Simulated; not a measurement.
**RbTe3Au3: a trial structure relaxed**

The task: take a trial cell of RbTe3Au3 to zero force and stress.

Method: DFT PBE, scalar-relativistic, plane waves, PAW.

### 1 The starting structure

The structure is cubic, space group Pm-3m (No. 221). The conventional cell has a = 5.943 Å, b = 5.943 Å, c = 5.943 Å, α = 90.00°, β = 90.00°, γ = 90.00°. Around Rb (site symmetry m-3m) lie 6 Te at 2.97 Å. Te (site symmetry 4/mmm) is surrounded by 2 Rb at 2.97 Å and 4 Au at 2.97 Å. Au (site symmetry 4/mmm) has 4 Te at 2.97 Å as nearest neighbours.

Structure file:

```
Rb Te Au
1.0
     5.94272    0.00000    0.00000
     0.00000    5.94272    0.00000
     0.00000    0.00000    5.94272
Rb Te Au
1 3 3
Direct
  0.50000 0.50000 0.50000
  0.50000 0.50000 0.00000
  0.00000 0.50000 0.50000
  0.50000 0.00000 0.50000
  0.50000 0.00000 0.00000
  0.00000 0.50000 0.00000
  0.00000 0.00000 0.50000
```

Recipe of the guess: species swapped into a database cell of Ce3GaBr3 (Pm-3m, No. 221), with Te on the Ce sites, Rb on the Ga sites and Au on the Br sites. The dimensions are guesses.

### 2 A first look at the guess

File input.yaml:

```yaml
crystal:
  lattice:
    - [5.94272113, 0.0, 0.0]
    - [0.0, 5.94272113, 0.0]
    - [0.0, 0.0, 5.94272113]
  atoms:
    - { symbol: Rb, position: [0.5, 0.5, 0.5] }
    - { symbol: Te, position: [0.5, 0.5, 0.0] }
    - { symbol: Te, position: [0.0, 0.5, 0.5] }
    - { symbol: Te, position: [0.5, 0.0, 0.5] }
    - { symbol: Au, position: [0.5, 0.0, 0.0] }
    - { symbol: Au, position: [0.0, 0.5, 0.0] }
    - { symbol: Au, position: [0.0, 0.0, 0.5] }
basis:
  ecutwfc: 420
kpoints:
  mp_grid: { grid: [4, 4, 4] }
hamiltonian:
  xc: pbe
scf:
  occupations: { method: gaussian, width: 0.1 }
  lower_state_search: "off"
output:
  forces: true
  stress: true
  eigenvalues: true
```

Launch:

```sh
dft run input.yaml --threads 1 --pin off --max-ram 2048MiB --backend cpu --events-out ev --progress --plain --runs-dir out
```

Standard output (excerpt; [...] marks lines left out):

```text
[...]
SCF converged after 9 iterations
Free energy (F): -63652.535298 eV
[...]
E sigma→0 (E₀):  -63652.495913 eV
Entropy (-TS):   -0.078770 eV (-11.253 meV/atom)
Fermi energy:    9.367509 eV
[...]
--- Forces (eV/Å), atoms counted from 1 ---
  atom   1  Rb     0.00000000    -0.00000000     0.00000000
  atom   2  Te     0.00000000    -0.00000000     0.00000000
  atom   3  Te     0.00000000    -0.00000000     0.00000000
  atom   4  Te     0.00000000    -0.00000000     0.00000000
  atom   5  Au    -0.00000000    -0.00000000     0.00000000
  atom   6  Au     0.00000000     0.00000000    -0.00000000
  atom   7  Au     0.00000000     0.00000000     0.00000000
[...]
--- Stress (GPa, compression-positive) ---
        3.016773       0.000000       0.000000
        0.000000       3.016773       0.000000
        0.000000       0.000000       3.016773
  P = ⅓ Tr σ = 3.0168 GPa (30.168 kbar)
--- Band table (eV; the first three rows and the last of 10) ---
[...]
```

Run time: 8.7 s. Hardware: 1 thread of Arm Neoverse V2, shared host; peak memory 0.48 GiB.

Read-out: pressure 3.0 GPa, largest force 0.00 eV/Å, gap on this mesh none (metal). 

### 3 Full relaxation

Edit input.yaml of step 2 so:

```diff
@@ -16,3 +16,3 @@
 kpoints:
-  mp_grid: { grid: [4, 4, 4] }
+  mp_grid: { grid: [6, 6, 6] }
 hamiltonian:
@@ -21,3 +21,2 @@
   occupations: { method: gaussian, width: 0.1 }
-  lower_state_search: "off"
 output:
@@ -26 +25,10 @@
   eigenvalues: true
+  write_density: true
+  write_potential: true
+  elf: true
+  volumetric_format: npy
+relax:
+  adjacent_minimum: "off"
+  f_tol: 0.01
+  max_steps: 80
+  cell: { stress_tol: 0.05 }
```

Launch:

```sh
dft run input.yaml --threads 1 --pin off --max-ram 2048MiB --backend cpu --events-out ev --progress --plain --runs-dir out
```

Standard output:

```text
Warning: RAYON_NUM_THREADS=1 ignored (pool sized by the plan → 1); use --threads N
Engine: dft, aarch64-unknown-linux-gnu
Pseudopotentials: kind: paw
Pseudopotential: Rb, paw, valence charge 9, recommended cutoff 420 eV (normal), Rb.paw
Pseudopotential: Te, paw, valence charge 16, recommended cutoff 420 eV (normal), Te.paw
Pseudopotential: Au, paw, valence charge 19, recommended cutoff 420 eV (normal), Au.paw
Functional definition: PBE
  parameter kappa = 0.804
  parameter beta = 0.06672455060314922
  exchange = pbe_x(kappa = kappa, mu = beta*pi^2/3)
  correlation = pbe_c(beta = beta)
Crystal: 7 atoms, lattice volume = 209.873 Å³
Basis set: ecut = 420 eV, 4067 PW (Γ), exchange–correlation on 80×80×80 points (8 copies of the dense FFT grid, shifted against one another)
Bands: 69, of which v1, the nominal top of the filled ones, is band 57 counted from 1 (56 counted from 0)
Symmetry: 48 space group operations
Space group: Pm-3m (ITA 221), of the structure as read, at distance tolerance 5.9e-5 Å
k-points: 20 of 216
Non-local potential: Rb, projectors of the file, l = 0: 3, l = 1: 2, l = 2: 2
Non-local potential: Te, projectors of the file, l = 0: 2, l = 1: 2, l = 2: 2, l = 3: 2
Non-local potential: Au, projectors of the file, l = 0: 3, l = 1: 2, l = 2: 2, l = 3: 1
PAW form: soft (Blöchl's): semilocal exchange-correlation on the pseudo side does not see the compensation charge
PAW one-centre angular grid: Rb, 110 points (default); XC on 64 Gauss nodes
PAW one-centre angular grid: Te, 590 points (default); XC on 64 Gauss nodes
PAW one-centre angular grid: Au, 590 points (default); XC on 64 Gauss nodes
Initial density: superposition of atomic densities (neutral atoms: chi_scale 0, normalization atom), corrected by the library's trained network
Initial wavefunctions: pseudopotential atomic-orbital guess
Functional: x = pbe(κ = 0.804, μ = 0.2195149727645171), c = pbe(β = 0.06672455060314922)
SCF iter   1: F=—  HF=-63652.829290 eV  |F-HF|=—  |Δ(HF+E_count)|=         —  Δρ=4.15e-3  dr2=5.60e-2  ethr=1.77e-3  ⟨swp⟩=7.0  Hψ=5536  notcnv=0  defer=25
preconditioner: auto → LDOS  [metal: Δε(μ)=0.038 eV  Ē_g=8.707 eV  σ=0.100 eV  W_gap=0.21  n_scr=56 (ndim 8)  ℏωp=19.5 eV  f_vac=0.091  D(μ)=5.09/eV (n_scr^D=26)  β→1.0]
SCF iter   2: F=—  HF=-63652.812748 eV  |F-HF|=—  |Δ(HF+E_count)|=   1.65e-2  Δρ=1.36e-3  dr2=2.08e-3  ethr=4.91e-5  ⟨swp⟩=2.0  Hψ=2185  notcnv=0  defer=36
SCF iter   3: F=—  HF=-63652.813369 eV  |F-HF|=—  |Δ(HF+E_count)|=   6.21e-4  Δρ=6.20e-4  dr2=1.07e-3  ethr=1.82e-6  ⟨swp⟩=2.0  Hψ=2360  notcnv=0  defer=36
SCF iter   4: F=—  HF=-63652.813142 eV  |F-HF|=—  |Δ(HF+E_count)|=   2.27e-4  Δρ=2.69e-4  dr2=2.88e-4  ethr=9.35e-7  ⟨swp⟩=2.0  Hψ=2345  notcnv=0  defer=36
SCF iter   5: F=—  HF=-63652.813066 eV  |F-HF|=—  |Δ(HF+E_count)|=   7.60e-5  Δρ=1.62e-4  dr2=1.02e-4  ethr=2.53e-7  ⟨swp⟩=2.0  Hψ=1771  notcnv=0  defer=36
SCF iter   6: F=—  HF=-63652.813049 eV  |F-HF|=—  |Δ(HF+E_count)|=   1.74e-5  Δρ=7.75e-5  dr2=2.58e-5  ethr=8.95e-8  ⟨swp⟩=2.0  Hψ=1875  notcnv=0  defer=36
SCF iter   7: F=—  HF=-63652.812770 eV  |F-HF|=—  |Δ(HF+E_count)|=   2.79e-4  Δρ=1.68e-5  dr2=6.25e-7  ethr=2.26e-8  ⟨swp⟩=2.0  Hψ=1880  notcnv=0  defer=36
SCF iter   8: F=-63652.812770 eV  HF=-63652.812770 eV  |F-HF|=1.26e-8  |Δ(HF+E_count)|=   2.08e-7  Δρ=4.57e-6  dr2=3.51e-8  ethr=8.77e-11  ⟨swp⟩=17.6  Hψ=11446  notcnv=0
SCF 1 converged in 8 iterations: F = -63652.812770 eV  dr2 = 3.51e-8
relax step   1: F+E_penalty+E_count = -63652.81277019 eV  Δ(F+E_penalty+E_count) = +0.000e0 eV  max|allowed force component| = 3.279e-29 eV/Å  Δτ_max = 0.0000 Å  P = +3.117 GPa  Ω = 209.873 Å³  (8 SCF iters, dr2 threshold 1.00e-7 eV, accepted)
[... 15 lines left out ...]
relax step   2: F+E_penalty+E_count = -63652.93527929 eV  Δ(F+E_penalty+E_count) = -1.225e-1 eV  max|allowed force component| = 3.633e-29 eV/Å  Δτ_max = 0.0000 Å  P = -0.871 GPa  Ω = 231.719 Å³  energy of the carried Pulay correction = -3.396e-3 eV  (8 SCF iters, dr2 threshold 7.00e-7 eV, accepted)
[... 13 lines left out ...]
relax step   3: F+E_penalty+E_count = -63652.95250047 eV  Δ(F+E_penalty+E_count) = -1.722e-2 eV  max|allowed force component| = 4.975e-29 eV/Å  Δτ_max = 0.0000 Å  P = -0.136 GPa  Ω = 226.570 Å³  energy of the carried Pulay correction = -2.626e-3 eV  (8 SCF iters, dr2 threshold 7.00e-7 eV, accepted)
[... 11 lines left out ...]
relax step   4: F+E_penalty+E_count = -63652.95301122 eV  Δ(F+E_penalty+E_count) = -5.107e-4 eV  max|allowed force component| = 2.945e-29 eV/Å  Δτ_max = 0.0000 Å  P = +0.008 GPa  Ω = 225.646 Å³  energy of the carried Pulay correction = -2.486e-3 eV  (7 SCF iters, dr2 threshold 4.60e-8 eV, accepted)
[... 13 lines left out ...]
relax step   5: F+E_penalty+E_count = -63652.95511433 eV  Δ(F+E_penalty+E_count) = -2.103e-3 eV  max|allowed force component| = 3.794e-29 eV/Å  Δτ_max = 0.0000 Å  P = -0.000 GPa  Ω = 225.646 Å³  stress off target by 2.54e-4 GPa  SCF on the basis re-selected at this cell (its energy is not comparable with the rows above)  (8 SCF iters)
basis re-selected at this cell: Δ(F+E_penalty+E_count) = -2.103e-3 eV, ΔP = -0.008 GPa vs the last step (what re-selecting the basis moved, of the pressure what is left beyond the Pulay correction that the steps carried, after the strain that the cell walked since its last selection, with what the two solves' SCF thresholds leave and, on support functions, any second-order correction that the steps lacked; it is no measure of the basis error at this ecutwfc). The dense FFT grid was sized anew with the basis: this SCF ran on 45×45×45 points, the steps before it on 40×40×40, so part of this shift can come from that change (see relax.cell in the input reference). This SCF's stress stands 2.54e-4 GPa from its target on what of the cell is left free (relax.cell.stress_tol is 5.00e-2 GPa) and its largest allowed force component is 3.79e-29 eV/Å (relax.f_tol is 1.00e-2 eV/Å): within both
SCF converged after 8 iterations
Free energy (F): -63652.955114 eV
Harris-Foulkes:  -63652.955114 eV  (|F-HF|=6.55e-11)
Internal energy: -63652.925118 eV  (E = F + TS)
E sigma→0 (E₀):  -63652.940116 eV
Entropy (-TS):   -0.029996 eV (-4.285 meV/atom)
Fermi energy:    8.257945 eV
--- Per-component energies (eV) ---
  E_band       = -2097.180740
  E_kinetic    = 2549.610995
  E_local      = -12976.897002  (includes V_loc(G=0)·N_el)
  E_nonlocal   = -531.703183
  E_hartree    = 6198.327304
  E_xc         = -1183.013984
  E_vxc        = -1268.381581  (∫ρ·V_xc dr)
  E_paw        = -45727.632426  (= ΣΔE_a)
  E_vpaw       = -2266.468649  (= ΣTr[D̂ρ^β])
  E_aug_tail   = 0.003794  (compensation charges beyond the density's cutoff)
  E_ewald      = -11981.620616
  E_smearing   = -0.029996  (= −TS)
  E_closure    = -0.000000  (closes the sum)
  Σ components = -63652.955114   (vs F -63652.955114, Δ=0.00e0)
--- Forces (eV/Å), atoms counted from 1 ---
  atom   1  Rb     0.00000000     0.00000000     0.00000000
  atom   2  Te    -0.00000000     0.00000000    -0.00000000
  atom   3  Te     0.00000000    -0.00000000     0.00000000
  atom   4  Te    -0.00000000     0.00000000     0.00000000
  atom   5  Au     0.00000000     0.00000000     0.00000000
  atom   6  Au     0.00000000     0.00000000    -0.00000000
  atom   7  Au     0.00000000     0.00000000     0.00000000
  max |Σ_I F_I| component: 4.21e-29 eV/Å
--- Stress (GPa, compression-positive) ---
       -0.000254      -0.000000      -0.000000
       -0.000000      -0.000254      -0.000000
       -0.000000      -0.000000      -0.000254
  P = ⅓ Tr σ = -0.0003 GPa (-0.003 kbar)
--- Band table (eV; the first three rows and the last of 20) ---
  k-point 0: bands = ["-96.2744", "-96.2744", "-96.2744", "-47.8031", "-47.8031", "-47.8031", "-47.8031", "-47.8031", "-47.8031", "-47.5832", "-47.5832", "-47.5832", "-28.4503", "-28.4503", "-28.4503", "-28.4476", "-28.4476", "-28.4465", "-28.3161", "-28.3161", "-28.3161", "-28.3140", "-28.3140", "-28.3140", "-28.2817", "-28.2796", "-28.2796", "-17.5750", "-2.9530", "-2.3748", "-2.3748", "-2.1929", "-2.1929", "-2.1929", "4.9532", "4.9532", "4.9532", "4.9980", "5.1353", "5.1353", "5.1515", "5.1515", "5.1515", "5.2215", "5.5574", "5.5574", "5.5574", "5.6173", "5.6173", "5.6173", "5.6407", "5.6407", "6.3867", "6.3867", "6.3867", "7.1901", "7.6605", "7.6605", "8.2401", "8.2401", "8.2401", "12.7127", "12.7127", "12.7127", "13.7183", "13.7183", "13.7183", "14.7394", "15.8851"]
[... 3 lines left out ...]
--- Relaxed structure (4 steps of the walk, 4 accepted, 1 SCFs on fresh bases) ---
  F+E_penalty+E_count = -63652.95511433 eV   max|allowed force component| = 3.794e-29 eV/Å   (the final SCF, on the basis selected at the relaxed cell)
  cell:  # Å, volume = 225.6456 Å³
    - [6.088013817318078, -1.2037062152420224e-35, -1.5407439555097887e-33]
    - [-1.552781017662209e-33, 6.08801381731808, 0.0]
    - [-1.5407439555097887e-33, 6.419766481290786e-35, 6.08801381731808]
  atoms:
    - { symbol: Rb, position: [0.5, 0.5000000000000001, 0.5000000000000001] }
    - { symbol: Te, position: [0.5, 0.5000000000000001, -2.8224395338573586e-48] }
    - { symbol: Te, position: [1.7563271462957836e-46, 0.5000000000000001, 0.5000000000000001] }
    - { symbol: Te, position: [0.5, 1.5965826814853483e-46, 0.5000000000000001] }
    - { symbol: Au, position: [0.5, 2.3825692816939355e-46, 5.121017184536647e-47] }
    - { symbol: Au, position: [-1.0009610749883676e-45, 0.5000000000000001, -2.2457220132482235e-47] }
    - { symbol: Au, position: [-7.553233070720545e-46, 2.0878301532885186e-46, 0.5000000000000001] }
```

Run time: 1.8 min. Hardware: 1 thread of Arm Neoverse V2, shared host; peak memory 0.61 GiB.

Step by step:

| step | E - E(step 1) (eV/cell) | largest force component (eV/Å) | pressure (GPa) | volume (Å³) |
| --- | --- | --- | --- | --- |
| 1 | 0.0000 | 0.0000 | 3.12 | 209.87 |
| 2 | -0.1225 | 0.0000 | -0.87 | 231.72 |
| 3 | -0.1397 | 0.0000 | -0.14 | 226.57 |
| 4 | -0.1402 | 0.0000 | 0.01 | 225.65 |
| 5 | -0.1423 | 0.0000 | 0.00 | 225.65 |

Step 1 is the start. Step 5 repeats the geometry before it on a plane-wave basis chosen anew for that cell, so its energy need not be comparable with the rows above.

|  | before | after | change |
| --- | --- | --- | --- |
| a (Å) | 5.943 | 6.088 | +2.4 % |
| b (Å) | 5.943 | 6.088 | +2.4 % |
| c (Å) | 5.943 | 6.088 | +2.4 % |
| volume (Å³/atom) | 29.98 | 32.24 | +7.5 % |
| shortest distance (Å) | 2.971 | 3.044 | +2.4 % |
| space group (0.01 Å) | Pm-3m | Pm-3m | same |

The run keeps the 48 symmetry operations of the start, so it could not have lowered the symmetry.

Density in a lattice plane of the grid's cell (edges 6.09 and 6.09 Å, at 0.500 of the third edge), which holds Rb and Te and Au.

Ten even steps from '0' (0.06 e/Å³) to '9' (16.31 e/Å³):
```
653100000025652000000135
321000000001210000000012
000000000000000000000000
000000000000000000000000
000000000000000000000000
000000000000000000000000
000000000000000000000000
210000000001110000000001
752000000011111000000025
973000000011011000000037
752000000011111000000025
210000000001110000000001
000000000000000000000000
000000000000000000000000
000000000000000000000000
000000000000000000000000
000000000000000000000000
321000000001210000000012
653100000025652000000135
874100000137973100000147
```
Columns run along the first of these edges and rows up along the second, over one cell in 24 and 20 even steps from the bottom left corner. Atoms in the plane (fractional): Rb at (0.50, 0.50), Te at (0.50, 1.00), Te at (0.00, 0.50), Au at (1.00, 1.00).

ELF in the same plane.

Ten even steps from ' ' (0.01) to '@' (0.85):
```
####**++--::==**++++::      ::++++**==::--++**##
****++==::::--++****++------++****++--::::==++**
====----::::::==######******######==::::::----==
::::::::::....::++**##########**++::....::::::::
====----::..    ..::::------::::..    ..::----==
++******==::      ..::------::..      ::==******
++++**####++..  ..++%%@@@@@@%%++..  ..++####**++
::--++**##**::..==%%@@@@@@@@@@%%==..::**##**++--
    ::++####--::##@@@@**==**@@@@##::--####++::  
    ..++####--::##@@%%--  --%%@@##::--####++..  
    ::++####--::##@@@@**==**@@@@##::--####++::  
::--++**##**::..==%%@@@@@@@@@@%%==..::**##**++--
++++**####++..  ..++%%@@@@@@%%++..  ..++####**++
++******==::      ..::------::..      ::==******
====----::..    ..::::------::::..    ..::----==
::::::::::....::++**##########**++::....::::::::
====----::::::==######******######==::::::----==
****++==::::--++****++------++****++--::::==++**
####**++--::==**++++::      ::++++**==::--++**##
@@%%**++--::==**++==..      ..==++**==::--++**%%
```
Columns run along the first of these edges and rows up along the second, over one cell in 24 and 20 even steps from the bottom left corner. Atoms in the plane (fractional): Rb at (0.50, 0.50), Te at (0.50, 1.00), Te at (0.00, 0.50), Au at (1.00, 1.00).

Both are smooth fields of the valence electrons: close to the nuclei they are not physical.

Outside the cores ELF peaks at 0.71 on the Te–Rb line, 1.2 Å from Te.

### 4 Variant: lower_state_search standard

Edit input.yaml of step 3 so:

```diff
@@ -21,10 +21,7 @@
   occupations: { method: gaussian, width: 0.1 }
+  lower_state_search: standard
 output:
   forces: true
+  eigenvalues: true
   stress: true
-  eigenvalues: true
-  write_density: true
-  write_potential: true
-  elf: true
-  volumetric_format: npy
 relax:
```

Launch:

```sh
dft run input.yaml --threads 1 --pin off --max-ram 2048MiB --backend cpu --events-out ev --progress --plain --runs-dir out
```

Standard output (excerpt; [...] marks lines left out):

```text
Warning: RAYON_NUM_THREADS=1 ignored (pool sized by the plan → 1); use --threads N
[...]
[... 5 set-up lines as earlier in the session ...]
[...]
Crystal: 7 atoms, lattice volume = 209.873 Å³
Basis set: ecut = 420 eV, 4067 PW (Γ), exchange–correlation on 80×80×80 points (8 copies of the dense FFT grid, shifted against one another)
Bands: 69, of which v1, the nominal top of the filled ones, is band 57 counted from 1 (56 counted from 0)
[... 2 set-up lines as earlier in the session ...]
k-points: 20 of 216
[...]
       -0.000000      -0.000000      -0.000248
  P = ⅓ Tr σ = -0.0002 GPa (-0.002 kbar)
--- Band table (eV; the first three rows and the last of 20) ---
[...]
--- Relaxed structure (4 steps of the walk, 4 accepted, 1 SCFs on fresh bases) ---
  F+E_penalty+E_count = -63652.95511433 eV   max|allowed force component| = 1.435e-29 eV/Å   (the final SCF, on the basis selected at the relaxed cell)
  cell:  # Å, volume = 225.6456 Å³
    - [6.0880134615272254, -1.6692049169035287e-33, -2.5679065925163143e-34]
    - [-1.1556235984002658e-33, 6.0880134615272254, 0.0]
    - [-1.925929944387236e-34, 0.0, 6.0880134615272254]
  atoms:
    - { symbol: Rb, position: [0.5, 0.5, 0.5] }
    - { symbol: Te, position: [0.5, 0.5, 3.6138451645156577e-47] }
    - { symbol: Te, position: [2.3453510331059017e-46, 0.5, 0.5] }
    - { symbol: Te, position: [0.5, 1.13902540885289e-46, 0.5] }
    - { symbol: Au, position: [0.5, -6.352627162947131e-46, 6.663202422259844e-48] }
    - { symbol: Au, position: [-2.9416448399274705e-46, 0.5, 2.631705484275261e-47] }
    - { symbol: Au, position: [-2.4501501373886167e-46, 9.18355559616888e-47, 0.5] }
```

Wall time 96 s (1 thread of Arm Neoverse V2, shared host); peak memory 0.6 GiB.

```csv
run,ending,energy change,pressure (GPa),gap (eV),force (eV/Å),cycles,time
step 3,converged,0,0.0,0.00,0.00,-,1.8 min
variant,converged,0.0 meV/atom,0.0,0.00,0.00,-,96 s
```

The changed input (search for lower states) leaves the energy the same to the digits printed.

[end of part 1 of 2]
